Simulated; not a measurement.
**AcSi (rocksalt): a single-point run**

Aim: a sound single-point run of AcSi (rocksalt). The structure is shown as the input types it.

Method: DFT PBEsol, scalar-relativistic, plane waves, PAW.

2 further runs of the same task are left out: 1 that didn't finish, 1 set aside as unsound or not needed.

## Step 1: The starting structure

It takes space group Fm-3m (No. 225, cubic). The conventional cell has a = 6.376 Å, b = 6.376 Å, c = 6.376 Å, α = 90.00°, β = 90.00°, γ = 90.00°. Ac (site symmetry m-3m) has 6 Si at 3.19 Å as nearest neighbours. Si (site symmetry m-3m) is surrounded by 6 Ac at 3.19 Å.

Structure file:

```xyz
2
Lattice="0.0000 3.1881 3.1881 3.1881 0.0000 3.1881 3.1881 3.1881 0.0000" Properties=species:S:1:pos:R:3 pbc="T T T"
Ac    3.1881    3.1881    3.1881
Si    0.0000    0.0000    0.0000
```

## Step 2: Input and run

File input.yaml:

```yaml
crystal:
  lattice:
    - [0.0, 3.1881206557, 3.1881206557]
    - [3.1881206557, 0.0, 3.1881206557]
    - [3.1881206557, 3.1881206557, 0.0]
  atoms:
    - { symbol: Ac, position: [0.5, 0.5, 0.5] }
    - { symbol: Si, position: [0.0, 0.0, 0.0] }
basis:
  ecutwfc: 600
  ecutrho_ratio: 5
kpoints:
  mp_grid: { grid: [8, 8, 8] }
hamiltonian:
  xc: pbesol
scf:
  occupations: { method: gaussian, width: 0.05 }
  max_iter: 100
output:
  forces: true
  stress: true
magnetization:
  spin_polarized: true
  initial_magnetization: 40
```

The run is started by

```sh
$ dft run input.yaml --threads 4 --pin off --max-ram 4096MiB --backend cpu --events-out ev --progress --plain --runs-dir out
```

**Question.** How will this run end, and is anything wrong with its input?

The run converged and reported no error, with warnings (given moment on shells, seeded moment not kept). Its log warns: «where an SCF of this run starts from atoms to list the orders of its open shells, Ac (site 0, from 0) starts with 1.00 μB on its 6d shell ...»

The suspect setting: magnetization.spin_polarized is true; magnetization.initial_magnetization is 40. What could go wrong: unrealistic starting moment. The run ends with a total moment of 0.00 μB. It still converged here, which does not make the setting sound.

The test: delete magnetization.spin_polarized and magnetization.initial_magnetization (the default then holds).

Cost: of two timed runs behind this (inputs of 2 atoms), the shorter needed 1 s of wall time and the longer 4.4 s, on 4 threads of Arm Neoverse V2. Of these: PBEsol single point, 1 s. The hosts were shared, so the times are rough. The program was a development build.
